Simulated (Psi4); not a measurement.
**InH2SO (SMILES [OH][In][SH]): UB3LYP/def2-TZVP (core potential, sweep point 3)**

What is the vertical doublet–quartet gap of InH2SO at UB3LYP/def2-TZVP (core potential, sweep point 3)? 

The results are computed with Psi4 1.11.

### 1 The molecule

The species is InH2SO (5 atoms), meant as a doublet with charge 0. SMILES: `[OH][In][SH]`. Geometry: a GFN2-xTB relaxation, a rough one for these elements and not checked as a minimum. This is one conformer, not always the lowest.

Bond lengths: O1–In2 1.995 Å, In2–S3 2.571 Å, O1–H4 0.953 Å, S3–H5 1.323 Å. Angles: O1–In2–S3 98.9°, In2–O1–H4 135.0°, In2–S3–H5 85.5°.

### 2 A single-point energy at UB3LYP/def2-TZVP (core potential, sweep point 3)

File job.dat:

```
memory 1600 MB

molecule {
  0 2
  O      0.25488626     2.37736995     0.67996125
  In    -1.04292095    -0.79965651     2.24159313
  S     -0.27807320    -3.83011581    -1.47791701
  H      0.52815955     4.06083247     1.25680015
  H      0.53796723    -1.80844900    -2.70045643
  units au
  symmetry c1
}

set {
  reference            uks
  puream               true
  scf_type             pk
  dft_radial_points    99
  dft_spherical_points 590
  maxiter              100
}

E = energy('b3lyp/def2-TZVP')
```

The run is started by

```sh
psi4 -i job.dat -o job.out -n 1
```

job.out:

```text
[...]
    !!!  WARNING: ECP capability is in beta. Please check occupations closely.  !!!
[...]
  Running in c1 symmetry.
[...]
  Nuclear repulsion =  155.516773465981373
[...]
  Multiplicity = 2
[...]
  Nalpha       = 24
  Nbeta        = 23
[...]
    Number of basis functions: 130
[...]
   @UKS iter   1:  -664.45434321929906   -8.28260e-01   8.52138e-03 ADIIS/DIIS
[...]
   @UKS iter  11:  -664.91536490028727   -8.73252e-08   8.94483e-07 DIIS
[...]
   @S^2 Observed:                7.559118840E-01
[...]
    Orbital Energies [Eh]
    ---------------------
    Alpha Occupied:
       1A    -88.846875     2A    -19.108076     3A     -7.923807
       4A     -5.887204     5A     -5.884512     6A     -5.878481
       7A     -4.681011     8A     -3.086276     9A     -3.082377
      10A     -3.078104    11A     -0.963727    12A     -0.777765
      13A     -0.772296    14A     -0.770040    15A     -0.769088
      16A     -0.765508    17A     -0.705504    18A     -0.483535
      19A     -0.396845    20A     -0.350900    21A     -0.319008
      22A     -0.306522    23A     -0.255669    24A     -0.235269
    Alpha Virtual:
      25A     -0.060652    26A     -0.014721    27A     -0.006668
[...]
  @UKS Final Energy:  -664.91536490028727
   => Energetics <=
    Nuclear Repulsion Energy =            155.5167734659813732
    One-Electron Energy =               -1300.8091083661097400
    Two-Electron Energy =                 522.2886188282799367
    DFT Exchange-Correlation Energy =     -41.9116488284386861
    Empirical Dispersion Energy =           0.0000000000000000
    VV10 Nonlocal Energy =                  0.0000000000000000
    Total Energy =                       -664.9153649002872726
[...]
 Multipole Moments:
 ------------------------------------------------------------------------------------
     Multipole            Electronic (a.u.)      Nuclear  (a.u.)        Total (a.u.)
 ------------------------------------------------------------------------------------
 L = 1.  Multiply by 2.5417464519 to convert [e a0] to [Debye]
 Dipole X            :        -12.2196872           11.9790515           -0.2406357
 Dipole Y            :          7.7382623           -7.1928537            0.5454086
 Dipole Z            :         36.2378335          -35.2119131            1.0259204
 Magnitude           :                                                    1.1865449
[...]
```

Run time: 23 s. Hardware: 1 thread of Intel Xeon 6975P-C (Granite Rapids), shared host; peak memory 0.89 GiB.

### 3 The quartet, same level

File h2inos.inp:

```
memory 1600 mb

molecule {
  0 4
  O      0.25488626     2.37736995     0.67996125
  In    -1.04292095    -0.79965651     2.24159313
  S     -0.27807320    -3.83011581    -1.47791701
  H      0.52815955     4.06083247     1.25680015
  H      0.53796723    -1.80844900    -2.70045643
  units au
  symmetry c1
}

set globals {
  basis                def2-TZVP
  reference            uks
  puream               true
  scf_type             pk
  dft_radial_points    99
  dft_spherical_points 590
  maxiter              100
}

e_tot, wfn = energy("b3lyp", return_wfn=True)
```

The run is started by

```sh
psi4 -n 1 h2inos.inp h2inos.out
```

h2inos.out:

```text
[...]
    !!!  WARNING: ECP capability is in beta. Please check occupations closely.  !!!
[...]
  Running in c1 symmetry.
[...]
  Nuclear repulsion =  155.516773465981373
[...]
  Multiplicity = 4
[...]
  Nalpha       = 25
  Nbeta        = 22
[...]
    Number of basis functions: 130
[...]
   @UKS iter   1:  -664.21696390305078   -5.90880e-01   8.69571e-03 DIIS/ADIIS
[...]
   @UKS iter  14:  -664.75622052617734   -1.10551e-07   4.73753e-07 DIIS
[...]
   @S^2 Observed:                3.757974151E+00
[...]
    Orbital Energies [Eh]
    ---------------------
    Alpha Occupied:
       1A    -88.950068     2A    -19.115957     3A     -8.025227
       4A     -5.993341     5A     -5.983982     6A     -5.980550
       7A     -4.656483     8A     -3.061290     9A     -3.056329
      10A     -3.055349    11A     -0.971585    12A     -0.811651
      13A     -0.749501    14A     -0.746942    15A     -0.746224
      16A     -0.742278    17A     -0.741988    18A     -0.488463
      19A     -0.471467    20A     -0.381415    21A     -0.374857
      22A     -0.339102    23A     -0.320539    24A     -0.243223
      25A     -0.103717
    Alpha Virtual:
[...]
  @UKS Final Energy:  -664.75622052617734
   => Energetics <=
    Nuclear Repulsion Energy =            155.5167734659813732
    One-Electron Energy =               -1299.5940804120668872
    Two-Electron Energy =                 521.1925059892336094
    DFT Exchange-Correlation Energy =     -41.8714195693253330
    Empirical Dispersion Energy =           0.0000000000000000
    VV10 Nonlocal Energy =                  0.0000000000000000
    Total Energy =                       -664.7562205261773443
[...]
 Multipole Moments:
 ------------------------------------------------------------------------------------
     Multipole            Electronic (a.u.)      Nuclear  (a.u.)        Total (a.u.)
 ------------------------------------------------------------------------------------
 L = 1.  Multiply by 2.5417464519 to convert [e a0] to [Debye]
 Dipole X            :        -11.7943175           11.9790515            0.1847340
 Dipole Y            :          6.8358672           -7.1928537           -0.3569865
 Dipole Z            :         34.5807400          -35.2119131           -0.6311731
 Magnitude           :                                                    0.7482951
[...]
```

It took 26 s on 1 thread of Intel Xeon 6975P-C (Granite Rapids), shared host; peak memory 0.88 GiB.

### 4 What came out

At UB3LYP/def2-TZVP (core potential, sweep point 3):

| quantity | value |
| --- | --- |
| doublet: total energy | -664.91536 Eh |
| doublet: dipole moment | 3.02 D |
| doublet: HOMO energy (highest over α and β) | -6.40 eV |
| doublet: LUMO energy (lowest over α and β) | -4.34 eV |
| doublet: ⟨S²⟩ | 0.756 |
| quartet: total energy | -664.75622 Eh |
| quartet: dipole moment | 1.90 D |
| quartet: HOMO energy (highest over α and β) | -2.82 eV |
| quartet: ⟨S²⟩ | 3.758 |
| vertical energy of the quartet above the doublet | 4.331 eV |

At this shape the quartet lies 4.33 eV (100 kcal/mol) above the doublet.
